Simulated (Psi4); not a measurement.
# GaH3 (SMILES [GaH3]): MP2/CBS (density fitting, density fitting for correlation, extrapolation mp2/cc-pv[tq]z)

Aim: the vertical singlet–triplet gap of GaH3 at MP2/CBS (density fitting, density fitting for correlation, extrapolation mp2/cc-pv[tq]z), from 2 runs. 

Program for the calculation: Psi4 1.11.

8 further runs of the same task are left out: 2 for a known fault of the program, 6 set aside as unsound or not needed.

**1. The structure to begin with**

The species is GaH3 (4 atoms), meant as a singlet with charge 0. As SMILES, `[GaH3]`. Geometry: relaxed at PBE0-D4/def2-TZVP.

Bond lengths: Ga1–H2 1.568 Å, Ga1–H3 1.568 Å, Ga1–H4 1.568 Å. Angles: H2–Ga1–H3 120.0°, H2–Ga1–H4 120.0°, H3–Ga1–H4 120.0°.

**2. The energy at MP2/CBS (density fitting, density fitting for correlation, extrapolation mp2/cc-pv[tq]z)**

input.inp

```
memory 1600 MB

molecule {
  Ga
  H 1 R2
  H 1 R3 2 A3
  H 1 R4 3 A4 2 D4

  R2 = 1.568434
  R3 = 1.568404
  A3 = 119.9994
  R4 = 1.568358
  A4 = 120.00294
  D4 = 179.88964
  symmetry c1
}

set scf_type df
set freeze_core true

energy('mp2/cc-pv[tq]z')
```

Command:

```bash
$ psi4 input.inp input.out -n 1
```

input.out:

```text
[...]
  Running in c1 symmetry.
[...]
  Nuclear repulsion =   31.962563877615409
[...]
  Multiplicity = 1
[...]
  Nalpha       = 17
  Nbeta        = 17
[...]
    Number of basis functions: 158
[...]
   @DF-RHF iter   1: -1923.51680279692096   -2.83688e+00   1.60519e-02 ADIIS/DIIS
[...]
   @DF-RHF iter   9: -1925.00127798588392   -8.41283e-12   2.09253e-09 DIIS
[...]
    Orbital Energies [Eh]
    ---------------------
    Doubly Occupied:
       1A   -378.811920     2A    -48.164392     3A    -42.493199
       4A    -42.489939     5A    -42.489939     6A     -6.392894
       7A     -4.489454     8A     -4.481722     9A     -4.481722
      10A     -1.202681    11A     -1.197501    12A     -1.197500
      13A     -1.190849    14A     -1.190849    15A     -0.598990
      16A     -0.428390    17A     -0.428379
[...]
  @DF-RHF Final Energy: -1925.00127798588392
   => Energetics <=
    Nuclear Repulsion Energy =             31.9625638776154091
    One-Electron Energy =               -2750.4670414800989420
    Two-Electron Energy =                 793.5031996165995452
    Total Energy =                      -1925.0012779858839167
[...]
 Multipole Moments:
 ------------------------------------------------------------------------------------
     Multipole            Electronic (a.u.)      Nuclear  (a.u.)        Total (a.u.)
 ------------------------------------------------------------------------------------
 L = 1.  Multiply by 2.5417464519 to convert [e a0] to [Debye]
 Dipole X            :          0.0040787           -0.0025892            0.0014895
 Dipole Y            :         -0.0000383            0.0000171           -0.0000212
 Dipole Z            :         -0.0002181            0.0001236           -0.0000945
 Magnitude           :                                                    0.0014926
[...]
```

It took 11 s on 1 thread of Intel Xeon Platinum 8488C (Sapphire Rapids), shared host; peak memory 0.68 GiB.

**3. The triplet, same level**

gah3.inp

```
memory 1.6 GB

molecule mol {
  0 3
  Ga
  H 1 1.568434
  H 1 1.568404 2 119.9994
  H 1 1.568358 3 120.00294 2 179.88964
  units angstrom
  symmetry c1
}

set {
  reference uhf
  scf_type df
  freeze_core true
}

energy("mp2/cc-pv[tq]z")
```

Command:

```bash
$ psi4 -n 1 gah3.inp gah3.out
```

gah3.out:

```text
[...]
  Running in c1 symmetry.
[...]
  Nuclear repulsion =   31.962563877615409
[...]
  Multiplicity = 3
[...]
  Nalpha       = 18
  Nbeta        = 16
[...]
    Number of basis functions: 158
[...]
   @DF-UHF iter   1: -1923.25095379365416   -2.57103e+00   1.61857e-02 ADIIS/DIIS
[...]
   @DF-UHF iter  20: -1924.81941655701530   -4.32010e-12   4.26034e-09 DIIS
[...]
   @S^2 Observed:                2.007382567E+00
[...]
    Orbital Energies [Eh]
    ---------------------
    Alpha Occupied:
       1A   -378.826279     2A    -48.178572     3A    -42.507026
       4A    -42.506638     5A    -42.503732     6A     -6.407661
       7A     -4.504705     8A     -4.499909     9A     -4.494233
      10A     -1.222292    11A     -1.212214    12A     -1.210639
      13A     -1.204220    14A     -1.203101    15A     -0.743761
      16A     -0.540156    17A     -0.441816    18A     -0.223531
    Alpha Virtual:
      19A      0.091227    20A      0.120522    21A      0.136547
      22A      0.141483    23A      0.249508    24A      0.251959
      25A      0.260798    26A      0.274180    27A      0.285204
[...]
  @DF-UHF Final Energy: -1924.81941655701530
   => Energetics <=
    Nuclear Repulsion Energy =             31.9625638776154091
    One-Electron Energy =               -2749.7277501482103617
    Two-Electron Energy =                 792.9457697135794660
    Total Energy =                      -1924.8194165570153018
  UHF NO Occupations:
  HONO-2 :   16  A 1.9969699
  HONO-1 :   17  A 1.0000000
[...]
 Multipole Moments:
 ------------------------------------------------------------------------------------
     Multipole            Electronic (a.u.)      Nuclear  (a.u.)        Total (a.u.)
 ------------------------------------------------------------------------------------
 L = 1.  Multiply by 2.5417464519 to convert [e a0] to [Debye]
 Dipole X            :          0.0001521           -0.0025892           -0.0024371
 Dipole Y            :         -0.0000430            0.0000171           -0.0000258
 Dipole Z            :          0.8964724            0.0001236            0.8965960
 Magnitude           :                                                    0.8965993
[...]
```

Run time: 13 s. Hardware: 1 thread of Intel Xeon Platinum 8488C (Sapphire Rapids), shared host; peak memory 0.68 GiB.

**4. Outcome**

Level: MP2/CBS (density fitting, density fitting for correlation, extrapolation mp2/cc-pv[tq]z).

| quantity | value |
| --- | --- |
| singlet: total energy | -1925.31082 Eh |
| singlet: correlation energy | -305.6 mEh |
| triplet: total energy | -1925.12115 Eh |
| triplet: correlation energy | -297.0 mEh |
| triplet: ⟨S²⟩ of the reference determinant | 2.007 |
| vertical energy of the triplet above the singlet | 5.161 eV |

In words: At this shape the triplet lies 5.16 eV (498 kJ/mol) above the singlet.
